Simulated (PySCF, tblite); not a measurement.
# SiH4: bond homolysis

Wanted: bond homolysis for SiH4 (`[SiH4]`).

Programs: tblite 0.8.0 and PySCF 2.14.0, with routines of our own; each step states its level. All values are computed. Atoms count from 0.

### 1 The system as given

5 atoms, charge 0, multiplicity 1; geometry from: start built from the parent or by distance geometry.

### 2 Relaxing the molecule with GFN2-xTB

Job settings and geometry (Å):

```
{"job": {"kind": "relax", "xc": "GFN2-xTB", "basis": "xTB"}, "charge": 0, "multiplicity": 1}
Si     0.022200    -0.024000    -0.026500
H     -0.159000     1.238400    -0.799500
H     -0.731400     0.137800     1.236400
H      1.428200    -0.164400     0.255700
H     -0.542800    -1.182100    -0.700500
```

Started as:

```sh
$ OMP_NUM_THREADS=1 python redox_run.py task.json out
```

This one command runs all jobs of the session in turn.

Output:

```text
step      E/eV     max force
  0    -102.39364    0.972
  1    -102.40866    0.416
  2    -102.41311    0.168
  3    -102.41406    0.153
  4    -102.41806    0.142
  5    -102.41905    0.112
  6    -102.41980    0.083
  7    -102.42018    0.058
  8    -102.42034    0.032
  9    -102.42040    0.031
 10    -102.42047    0.031
 11    -102.42057    0.042
 12    -102.42065    0.035
 13    -102.42068    0.013
 14    -102.42069    0.002
```

Along the way:

| step | energy from step 0 (eV) | largest force (eV/Å) |
| --- | --- | --- |
| 0 | 0.0000 | 0.9720 |
| 1 | -0.0150 | 0.4162 |
| 2 | -0.0195 | 0.1676 |
| 3 | -0.0204 | 0.1533 |
| 4 | -0.0244 | 0.1422 |
| 5 | -0.0254 | 0.1121 |
| 6 | -0.0262 | 0.0830 |
| 7 | -0.0265 | 0.0580 |
| 8 | -0.0267 | 0.0316 |
| 9 | -0.0268 | 0.0313 |
| 10 | -0.0268 | 0.0313 |
| 11 | -0.0269 | 0.0422 |
| 12 | -0.0270 | 0.0346 |
| 13 | -0.0270 | 0.0126 |
| 14 | -0.0270 | 0.0017 |

Close pairs (by a distance rule), those that changed most:

```csv
bond,before (Å),after (Å),change (Å)
Si0–H1,1.491,1.461,-0.031
Si0–H3,1.441,1.461,+0.020
Si0–H2,1.480,1.461,-0.019
Si0–H4,1.454,1.461,+0.007
```

The next job starts from the end point, and lists it.

### 3 Vibrational analysis with GFN2-xTB

Job settings and geometry (Å):

```
{"job": {"kind": "ir", "xc": "GFN2-xTB", "basis": "xTB"}, "charge": 0, "multiplicity": 1}
Si     0.003497     0.001148    -0.006926
H     -0.180222     1.203474    -0.815741
H     -0.716466     0.149267     1.255352
H      1.426005    -0.191517     0.263611
H     -0.515570    -1.156667    -0.730666
```

Output:

```text
mode    cm-1     km/mol
  1     791.8    390.98
  2     791.8    390.96
  3     792.0    390.85
  4     803.5      0.02
  5     803.8      0.01
  6    2293.4    398.16
  7    2293.6    323.52
  8    2294.0    350.08
  9    2294.5    123.48
ZPE 78.704  H(298)-E 89.664  G(298)-E 28.206 kJ/mol  S 206.13 J/(mol K)
```

The strongest bands and the atoms that carry them (share of the mass-weighted mode):

| cm⁻¹ | km/mol | atoms |
| --- | --- | --- |
| 792 | 391.0 | H1 35 %, H2 32 %, H3 18 % |
| 792 | 391.0 | H4 34 %, H3 30 %, H1 23 % |
| 792 | 390.9 | H2 32 %, H4 28 %, H3 20 %, H1 11 % |
| 2293 | 398.2 | H3 52 %, H4 43 % |
| 2294 | 323.5 | H4 47 %, H3 38 %, H2 10 % |
| 2294 | 350.1 | H2 69 %, H1 22 % |
| 2294 | 123.5 | H1 74 %, H2 18 % |

### 4 Optimising the geometry at PBE0-D3(BJ)/def2-SVP

Job settings and geometry (Å):

```
{"job": {"xc": "PBE0", "basis": "def2-SVP", "d3": "d3bj", "grid": 1, "kind": "geom"}, "charge": 0, "multiplicity": 1}
Si     0.003497     0.001148    -0.006926
H     -0.180222     1.203474    -0.815741
H     -0.716466     0.149267     1.255352
H      1.426005    -0.191517     0.263611
H     -0.515570    -1.156667    -0.730666
```

Output:

```text
step   0  E = -291.65283574  max force = 0.012124
step   1  E = -291.65431748  max force = 0.000241
step   2  E = -291.65431813  max force = 0.000018
optimisation converged
```

It took 1.1 s on 1 thread of Arm Neoverse V1, shared host.

Step by step:

```csv
step,energy from step 0 (eV),largest force component (eV/Å)
0,0.0000,0.6234
1,-0.0403,0.0124
2,-0.0403,0.0009
```

Close pairs (by a distance rule), those that changed most:

```
  bond  before (Å)  after (Å)  change (Å)
Si0–H1       1.461      1.493      +0.032
Si0–H4       1.461      1.493      +0.032
Si0–H2       1.461      1.493      +0.032
Si0–H3       1.461      1.493      +0.032
```

The next job starts from the end point, and lists it.

```
                         at the end point                   value
  point group (found at 0.08 Å tolerance)                      Td
rotational constants (GHz, main isotopes)  84.382, 84.373, 84.359
                        dipole moment (D)                    0.00
```

### 5 Harmonic vibrations (SiH₄): PBE0-D3(BJ)/def2-SVP

Job settings and geometry (Å):

```
{"job": {"xc": "PBE0", "basis": "def2-SVP", "d3": "d3bj", "grid": 2, "kind": "hessian"}, "charge": 0, "multiplicity": 1}
Si     0.003360     0.001148    -0.006902
H     -0.184421     1.229355    -0.834498
H     -0.730156     0.154724     1.284245
H      1.457485    -0.197011     0.267193
H     -0.529860    -1.182358    -0.744371
```

Output:

```text
coarse grid: 4104 points
cycle   1  E = -291.6172801933  dE = -2.930e-01  |g| = 6.754e-02  |ddm| = 1.696e+00
cycle   2  E = -291.6185523301  dE = -1.272e-03  |g| = 1.444e-02  |ddm| = 1.209e-01
cycle   3  E = -291.6186146670  dE = -6.234e-05  |g| = 5.341e-03  |ddm| = 2.974e-02
cycle   4  E = -291.6186242697  dE = -9.603e-06  |g| = 4.130e-04  |ddm| = 8.686e-03
final grid: 33416 points
cycle   5  E = -291.6543116820  dE = -1.278e-06  |g| = 3.584e-04  |ddm| = 4.540e-03
cycle   6  E = -291.6543117137  dE = -3.164e-08  |g| = 1.925e-04  |ddm| = 1.017e-03
cycle   7  E = -291.6543117273  dE = -1.361e-08  |g| = 1.573e-05  |ddm| = 3.084e-04
cycle   8  E = -291.6543117274  dE = -9.851e-11  |g| = 8.344e-07  |ddm| = 4.068e-05
converged SCF energy = -291.6543117274

mode    cm-1
  1     902.7
  2     902.7
  3     902.7
  4     968.2
  5     968.3
  6    2238.6
  7    2249.4
  8    2249.6
  9    2249.7
ZPE 81.537  H(298)-E 92.094  G(298)-E 31.003 kJ/mol  S 204.90 J/(mol K)
```

Run time: 4.2 s. Hardware: 1 thread of Arm Neoverse V1, shared host.

Zero-point energy 81.54 kJ/mol (xTB gave 78.70).

### 6 Single point (SiH₄): PBE0-D3(BJ)/def2-TZVP

Geometry: PBE0-D3(BJ)/def2-SVP.

Job settings and geometry (Å):

```
{"job": {"kind": "sp", "xc": "PBE0", "basis": "def2-TZVP", "d3": "d3bj", "grid": 2}, "charge": 0, "multiplicity": 1}
Si     0.003360     0.001148    -0.006902
H     -0.184421     1.229355    -0.834498
H     -0.730156     0.154724     1.284245
H      1.457485    -0.197011     0.267193
H     -0.529860    -1.182358    -0.744371
```

Output:

```text
coarse grid: 4104 points
cycle   1  E = -291.7565246260  dE = -2.961e-01  |g| = 9.440e-02  |ddm| = 1.359e+00
cycle   2  E = -291.7579749882  dE = -1.450e-03  |g| = 3.359e-02  |ddm| = 7.882e-02
cycle   3  E = -291.7580543283  dE = -7.934e-05  |g| = 5.707e-03  |ddm| = 1.560e-02
cycle   4  E = -291.7580589701  dE = -4.642e-06  |g| = 1.112e-03  |ddm| = 5.234e-03
final grid: 33416 points
cycle   5  E = -291.7574425655  dE = -2.903e-06  |g| = 4.775e-04  |ddm| = 3.664e-03
cycle   6  E = -291.7574426186  dE = -5.303e-08  |g| = 2.430e-04  |ddm| = 9.205e-04
cycle   7  E = -291.7574426397  dE = -2.113e-08  |g| = 6.488e-05  |ddm| = 3.377e-04
cycle   8  E = -291.7574426402  dE = -4.885e-10  |g| = 7.626e-06  |ddm| = 3.585e-05
converged SCF energy = -291.7574426402
```

It took 0.45 s on 1 thread of Arm Neoverse V1, shared host.

### 7 Optimising the geometry with GFN2-xTB

This step treats SiH₃ radical, labelled `[SiH3]` (the label fixes atoms and charge, not where charge and spin sit).

Job settings and geometry (Å):

```
{"job": {"kind": "relax", "xc": "GFN2-xTB", "basis": "xTB"}, "charge": 0, "multiplicity": 2}
Si     0.019600    -0.005000    -0.012200
H     -0.740900     0.163400     1.261200
H      1.474900    -0.204600     0.270400
H     -0.532400    -1.167700    -0.765000
```

Output:

```text
step      E/eV     max force
  0     -86.73741    1.008
  1     -86.76528    0.785
  2     -86.79672    0.241
  3     -86.79885    0.176
  4     -86.80517    0.215
  5     -86.80954    0.163
  6     -86.81156    0.090
  7     -86.81216    0.018
  8     -86.81218    0.002
```

Relaxation path:

```
step  energy from step 0 (eV)  largest force (eV/Å)
   0                   0.0000                1.0085
   1                  -0.0279                0.7849
   2                  -0.0593                0.2406
   3                  -0.0614                0.1765
   4                  -0.0678                0.2150
   5                  -0.0721                0.1631
   6                  -0.0742                0.0903
   7                  -0.0748                0.0183
   8                  -0.0748                0.0020
```

Distances of close pairs at the start and the end, largest changes first:

```csv
bond,before (Å),after (Å),change (Å)
Si0–H2,1.496,1.449,-0.047
Si0–H1,1.493,1.449,-0.044
Si0–H3,1.491,1.449,-0.042
```

The next job starts from the end point, and lists it.

### 8 Vibrational analysis with GFN2-xTB

Job settings and geometry (Å):

```
{"job": {"kind": "ir", "xc": "GFN2-xTB", "basis": "xTB"}, "charge": 0, "multiplicity": 2}
Si     0.029420    -0.106706     0.056651
H     -0.741317     0.202148     1.244383
H      1.464494    -0.172146     0.247514
H     -0.531299    -1.137247    -0.794091
```

Output:

```text
mode    cm-1     km/mol
  1     492.0     32.32
  2     764.9    211.75
  3     765.7    212.63
  4    2358.5      3.81
  5    2388.5    491.96
  6    2388.8    491.99
ZPE 54.779  H(298)-E 65.768  G(298)-E 0.452 kJ/mol  S 219.07 J/(mol K)
```

Which atoms move in the most intense modes:

```
cm⁻¹  km/mol                      atoms
 492    32.3  H2 30 %, H1 30 %, H3 30 %
 765   211.8  H2 61 %, H1 20 %, H3 15 %
 766   212.6           H3 49 %, H1 44 %
2358     3.8  H3 33 %, H2 33 %, H1 33 %
2388   492.0           H3 57 %, H1 36 %
2389   492.0           H2 61 %, H1 28 %
```

### 9 Geometry optimisation at PBE0-D3(BJ)/def2-SVP

This step treats SiH₃ radical, labelled `[SiH3]` (the label fixes atoms and charge, not where charge and spin sit).

Job settings and geometry (Å):

```
{"job": {"xc": "PBE0", "basis": "def2-SVP", "d3": "d3bj", "grid": 1, "kind": "geom"}, "charge": 0, "multiplicity": 2}
Si     0.029420    -0.106706     0.056651
H     -0.741317     0.202148     1.244383
H      1.464494    -0.172146     0.247514
H     -0.531299    -1.137247    -0.794091
```

Output:

```text
step   0  E = -291.00492799  max force = 0.015727
step   1  E = -291.00795450  max force = 0.002033
step   2  E = -291.00801618  max force = 0.000352
step   3  E = -291.00802052  max force = 0.000068
optimisation converged
```

Wall time 1.3 s (1 thread of Arm Neoverse V1, shared host).

Relaxation path:

```csv
step,energy from step 0 (eV),largest force component (eV/Å)
0,0.0000,0.8087
1,-0.0824,0.1045
2,-0.0840,0.0181
3,-0.0842,0.0035
```

Close pairs (by a distance rule), those that changed most:

| bond | before (Å) | after (Å) | change (Å) |
| --- | --- | --- | --- |
| Si0–H2 | 1.449 | 1.494 | +0.045 |
| Si0–H3 | 1.449 | 1.494 | +0.045 |
| Si0–H1 | 1.449 | 1.494 | +0.045 |

The final coordinates are the input of the step that follows.

```csv
at the end point,value
point group (found at 0.08 Å tolerance),C3v
"rotational constants (GHz, main isotopes)","139.5, 139.5, 82.360"
dipole moment (D),0.03
⟨S²⟩,0.752
```

### 10 Harmonic vibrations (SiH3 radical): PBE0-D3(BJ)/def2-SVP

Job settings and geometry (Å):

```
{"job": {"xc": "PBE0", "basis": "def2-SVP", "d3": "d3bj", "grid": 2, "kind": "hessian"}, "charge": 0, "multiplicity": 2}
Si     0.017873    -0.024402     0.001402
H     -0.743232     0.179909     1.270773
H      1.478200    -0.198420     0.265382
H     -0.532694    -1.170196    -0.783787
```

Output:

```text
coarse grid: 3488 points
cycle   1  E = -290.9685730265  dE = -2.252e-01  |g| = 6.472e-02  |ddm| = 1.179e+00
cycle   2  E = -290.9719518168  dE = -3.379e-03  |g| = 2.228e-02  |ddm| = 1.271e-01
cycle   3  E = -290.9723898087  dE = -4.380e-04  |g| = 6.878e-03  |ddm| = 4.530e-02
cycle   4  E = -290.9724387199  dE = -4.891e-05  |g| = 9.933e-04  |ddm| = 1.424e-02
cycle   5  E = -290.9724406252  dE = -1.905e-06  |g| = 3.236e-04  |ddm| = 2.896e-03
final grid: 28048 points
cycle   6  E = -291.0080145319  dE = -1.391e-06  |g| = 1.509e-04  |ddm| = 3.605e-03
cycle   7  E = -291.0080145653  dE = -3.344e-08  |g| = 5.044e-05  |ddm| = 5.922e-04
cycle   8  E = -291.0080145685  dE = -3.137e-09  |g| = 1.789e-05  |ddm| = 1.239e-04
cycle   9  E = -291.0080145690  dE = -5.076e-10  |g| = 3.735e-06  |ddm| = 6.538e-05
cycle  10  E = -291.0080145690  dE = -2.854e-11  |g| = 1.151e-06  |ddm| = 1.257e-05
converged SCF energy = -291.0080145690

mode    cm-1
  1     741.3
  2     923.2
  3     923.2
  4    2207.2
  5    2245.1
  6    2245.3
ZPE 55.539  H(298)-E 65.971  G(298)-E 1.201 kJ/mol  S 217.24 J/(mol K)
```

Run time: 4.7 s. Hardware: 1 thread of Arm Neoverse V1, shared host.

Zero-point energy 55.54 kJ/mol (xTB gave 54.78).

### 11 Single point (SiH₃ radical): PBE0-D3(BJ)/def2-TZVP

Geometry: PBE0-D3(BJ)/def2-SVP.

Job settings and geometry (Å):

```
{"job": {"kind": "sp", "xc": "PBE0", "basis": "def2-TZVP", "d3": "d3bj", "grid": 2}, "charge": 0, "multiplicity": 2}
Si     0.017873    -0.024402     0.001402
H     -0.743232     0.179909     1.270773
H      1.478200    -0.198420     0.265382
H     -0.532694    -1.170196    -0.783787
```

Output:

```text
coarse grid: 3488 points
cycle   1  E = -291.1055352050  dE = -2.249e-01  |g| = 8.352e-02  |ddm| = 9.467e-01
cycle   2  E = -291.1097061115  dE = -4.171e-03  |g| = 3.988e-02  |ddm| = 1.265e-01
cycle   3  E = -291.1103761235  dE = -6.700e-04  |g| = 7.842e-03  |ddm| = 3.616e-02
cycle   4  E = -291.1104343388  dE = -5.822e-05  |g| = 1.166e-03  |ddm| = 1.435e-02
cycle   5  E = -291.1104363930  dE = -2.054e-06  |g| = 3.903e-04  |ddm| = 2.539e-03
final grid: 28048 points
cycle   6  E = -291.1098623934  dE = -3.088e-06  |g| = 6.875e-04  |ddm| = 3.240e-03
cycle   7  E = -291.1098624989  dE = -1.055e-07  |g| = 4.302e-04  |ddm| = 8.698e-04
cycle   8  E = -291.1098625488  dE = -4.988e-08  |g| = 2.518e-05  |ddm| = 3.415e-04
cycle   9  E = -291.1098625501  dE = -1.359e-09  |g| = 8.754e-06  |ddm| = 5.853e-05
converged SCF energy = -291.1098625501
```

It took 0.5 s on 1 thread of Arm Neoverse V1, shared host.

### 12 Single point (H radical): PBE0-D3(BJ)/def2-TZVP

Geometry: atom.

Job settings and geometry (Å):

```
{"job": {"kind": "sp", "xc": "PBE0", "basis": "def2-TZVP", "d3": "d3bj", "grid": 2}, "charge": 0, "multiplicity": 2}
H      0.000000     0.000000     0.000000
```

Output:

```text
coarse grid: 624 points
cycle   1  E = -0.4966013722  dE = -7.817e-02  |g| = 5.442e-02  |ddm| = 3.785e-01
cycle   2  E = -0.5010569048  dE = -4.456e-03  |g| = 3.019e-03  |ddm| = 1.413e-01
cycle   3  E = -0.5010729984  dE = -1.609e-05  |g| = 1.338e-04  |ddm| = 9.831e-03
cycle   4  E = -0.5010730072  dE = -8.766e-09  |g| = 3.309e-06  |ddm| = 1.990e-04
final grid: 5376 points
cycle   5  E = -0.5010619175  dE = -8.469e-08  |g| = 4.515e-05  |ddm| = 7.476e-04
cycle   6  E = -0.5010619187  dE = -1.214e-09  |g| = 6.344e-06  |ddm| = 8.104e-05
converged SCF energy = -0.5010619187
```

Run time: 0.04 s. Hardware: 1 thread of Arm Neoverse V1, shared host.

### 13 Bond homolysis: PBE0-D3(BJ)/def2-TZVP

This step combines the energies above: geometries from PBE0-D3(BJ)/def2-SVP, zero-point and thermal terms from PBE0-D3(BJ)/def2-SVP.

Job settings and geometry (Å):

```
{"job": {"kind": "bd", "cap": 8, "geom": {"xc": "PBE0", "basis": "def2-SVP", "d3": "d3bj", "grid": 1}, "hess": 1, "level": {"xc": "PBE0", "basis": "def2-TZVP", "d3": "d3bj"}}, "charge": 0, "multiplicity": 1}
Si     0.003360     0.001148    -0.006902
H     -0.184421     1.229355    -0.834498
H     -0.730156     0.154724     1.284245
H      1.457485    -0.197011     0.267193
H     -0.529860    -1.182358    -0.744371
```

Output (the driver's rows laid out field by field):

```text
homolysis bond by bond, PBE0-D3(BJ)/def2-TZVP // PBE0-D3(BJ)/def2-SVP

row 1
  atoms                   0 1
  elements                Si H
  length                  1.4929
  fragments               formula H3Si, charge 0, multiplicity 2, smiles [SiH3], kept yes, pieces 1, point_group C3v, largest_spin Si 1.006; formula H, charge 0, multiplicity 2, smiles [H], kept yes, pieces 1
  electronic              384.68
  zero_kelvin             358.69
  enthalpy                364.76
  free_energy             326.88
```

Run time: 13 s. Hardware: 1 thread of Arm Neoverse V1, shared host.

Dissociation energies (kJ/mol, gas phase, 298 K for the thermal columns):

```
  bond     fragments  electronic  enthalpy  free energy
Si0–H1  [SiH3] + [H]       384.7     364.8        326.9
```

### 14 Single point (SiH4): wavefunction

Geometry: PBE0-D3(BJ)/def2-SVP.

Job settings and geometry (Å):

```
{"job": {"kind": "sp", "xc": "CCSD(T)", "basis": "jun-cc-pV(T+d)Z", "grid": 2}, "charge": 0, "multiplicity": 1}
Si     0.003360     0.001148    -0.006902
H     -0.184421     1.229355    -0.834498
H     -0.730156     0.154724     1.284245
H      1.457485    -0.197011     0.267193
H     -0.529860    -1.182358    -0.744371
```

With the program's defaults for keys left out, this is: wavefunction single point, frozen core, gas phase.

Output:

```text
final grid: 33416 points
cycle   1  E = -291.2449995108  dE = -4.147e-01  |g| = 1.793e-01  |ddm| = 1.126e+00
cycle   2  E = -291.2615178154  dE = -1.652e-02  |g| = 4.992e-02  |ddm| = 1.537e-01
cycle   3  E = -291.2631063916  dE = -1.589e-03  |g| = 1.405e-02  |ddm| = 5.215e-02
cycle   4  E = -291.2632035070  dE = -9.712e-05  |g| = 2.021e-03  |ddm| = 1.439e-02
cycle   5  E = -291.2632069367  dE = -3.430e-06  |g| = 4.359e-04  |ddm| = 3.897e-03
cycle   6  E = -291.2632071111  dE = -1.744e-07  |g| = 4.223e-05  |ddm| = 1.349e-03
cycle   7  E = -291.2632071126  dE = -1.466e-09  |g| = 3.052e-06  |ddm| = 1.701e-04
converged SCF energy = -291.2632071126
E(HF, exact integrals) = -291.2632148859
E(MP2) = -291.4064012655
E(CCSD) = -291.4363109311
E(CCSD(T)) = -291.4401714311
T1 diagnostic = 0.0109
```

Wall time 11 s (1 thread of Arm Neoverse V1, shared host); peak memory 0.83 GiB.

### 15 Single point (SiH₃ radical): wavefunction

Geometry: PBE0-D3(BJ)/def2-SVP.

Job settings and geometry (Å):

```
{"job": {"kind": "sp", "xc": "CCSD(T)", "basis": "jun-cc-pV(T+d)Z", "grid": 2}, "charge": 0, "multiplicity": 2}
Si     0.017873    -0.024402     0.001402
H     -0.743232     0.179909     1.270773
H      1.478200    -0.198420     0.265382
H     -0.532694    -1.170196    -0.783787
```

Method: wavefunction single point, frozen core, gas phase.

Output:

```text
final grid: 28048 points
cycle   1  E = -290.6163599174  dE = -3.495e-01  |g| = 1.356e-01  |ddm| = 8.185e-01
cycle   2  E = -290.6383898875  dE = -2.203e-02  |g| = 4.634e-02  |ddm| = 1.837e-01
cycle   3  E = -290.6416753870  dE = -3.285e-03  |g| = 1.763e-02  |ddm| = 6.507e-02
cycle   4  E = -290.6422752948  dE = -5.999e-04  |g| = 5.748e-03  |ddm| = 3.191e-02
cycle   5  E = -290.6423595986  dE = -8.430e-05  |g| = 2.048e-03  |ddm| = 1.181e-02
cycle   6  E = -290.6423712829  dE = -1.168e-05  |g| = 6.399e-04  |ddm| = 4.893e-03
cycle   7  E = -290.6423723529  dE = -1.070e-06  |g| = 1.666e-04  |ddm| = 1.543e-03
cycle   8  E = -290.6423724240  dE = -7.119e-08  |g| = 5.293e-05  |ddm| = 4.005e-04
cycle   9  E = -290.6423724325  dE = -8.431e-09  |g| = 1.890e-05  |ddm| = 1.973e-04
converged SCF energy = -290.6423724325
E(HF, exact integrals) = -290.6423747751
E(MP2) = -290.7588651463
E(CCSD) = -290.7851836661
E(CCSD(T)) = -290.7887346894
T1 diagnostic = 0.0213
```

Run time: 31 s. Hardware: 1 thread of Arm Neoverse V1, shared host; peak memory 2.6 GiB.

### 16 Single point (H radical): wavefunction

Geometry: atom.

Job settings and geometry (Å):

```
{"job": {"kind": "sp", "xc": "CCSD(T)", "basis": "jun-cc-pV(T+d)Z", "grid": 2}, "charge": 0, "multiplicity": 2}
H      0.000000     0.000000     0.000000
```

Level: wavefunction single point, frozen core, gas phase.

Output:

```text
final grid: 5376 points
cycle   1  E = -0.4905850801  dE = -1.680e-01  |g| = 7.208e-02  |ddm| = 4.055e-01
cycle   2  E = -0.4984181787  dE = -7.833e-03  |g| = 2.800e-02  |ddm| = 1.456e-01
cycle   3  E = -0.4998097698  dE = -1.392e-03  |g| = 1.956e-04  |ddm| = 9.042e-02
cycle   4  E = -0.4998098110  dE = -4.117e-08  |g| = 2.474e-05  |ddm| = 4.152e-04
cycle   5  E = -0.4998098113  dE = -2.917e-10  |g| = 2.774e-08  |ddm| = 3.979e-05
converged SCF energy = -0.4998098113
E(HF, exact integrals) = -0.4998098113
```

Run time: 0.03 s. Hardware: 1 thread of Arm Neoverse V1, shared host.

### 17 Bond homolysis: CCSD(T)/jun-cc-pV(T+d)Z

This step combines the energies above: geometries from PBE0-D3(BJ)/def2-SVP, zero-point and thermal terms from PBE0-D3(BJ)/def2-SVP.

Job settings and geometry (Å):

```
{"job": {"kind": "bd", "cap": 8, "geom": {"xc": "PBE0", "basis": "def2-SVP", "d3": "d3bj", "grid": 1}, "hess": 1, "level": {"xc": "CCSD(T)", "basis": "jun-cc-pV(T+d)Z"}}, "charge": 0, "multiplicity": 1}
Si     0.003360     0.001148    -0.006902
H     -0.184421     1.229355    -0.834498
H     -0.730156     0.154724     1.284245
H      1.457485    -0.197011     0.267193
H     -0.529860    -1.182358    -0.744371
```

Output (the driver's rows laid out field by field):

```text
homolysis bond by bond, CCSD(T)/jun-cc-pV(T+d)Z // PBE0-D3(BJ)/def2-SVP

row 1
  atoms                   0 1
  elements                Si H
  length                  1.4929
  fragments               formula H3Si, charge 0, multiplicity 2, smiles [SiH3], kept yes, pieces 1, point_group C3v, largest_spin Si 1.016; formula H, charge 0, multiplicity 2, smiles [H], kept yes, pieces 1
  electronic              398.1
  zero_kelvin             372.1
  enthalpy                378.17
  free_energy             340.29
```

Run time: 42 s. Hardware: 1 thread of Arm Neoverse V1, shared host.

Dissociation energies (kJ/mol, gas phase, 298 K for the thermal columns):

| bond | fragments | electronic | enthalpy | free energy |
| --- | --- | --- | --- | --- |
| Si0–H1 | [SiH3] + [H] | 398.1 | 378.2 | 340.3 |

[end of part 1 of 2]
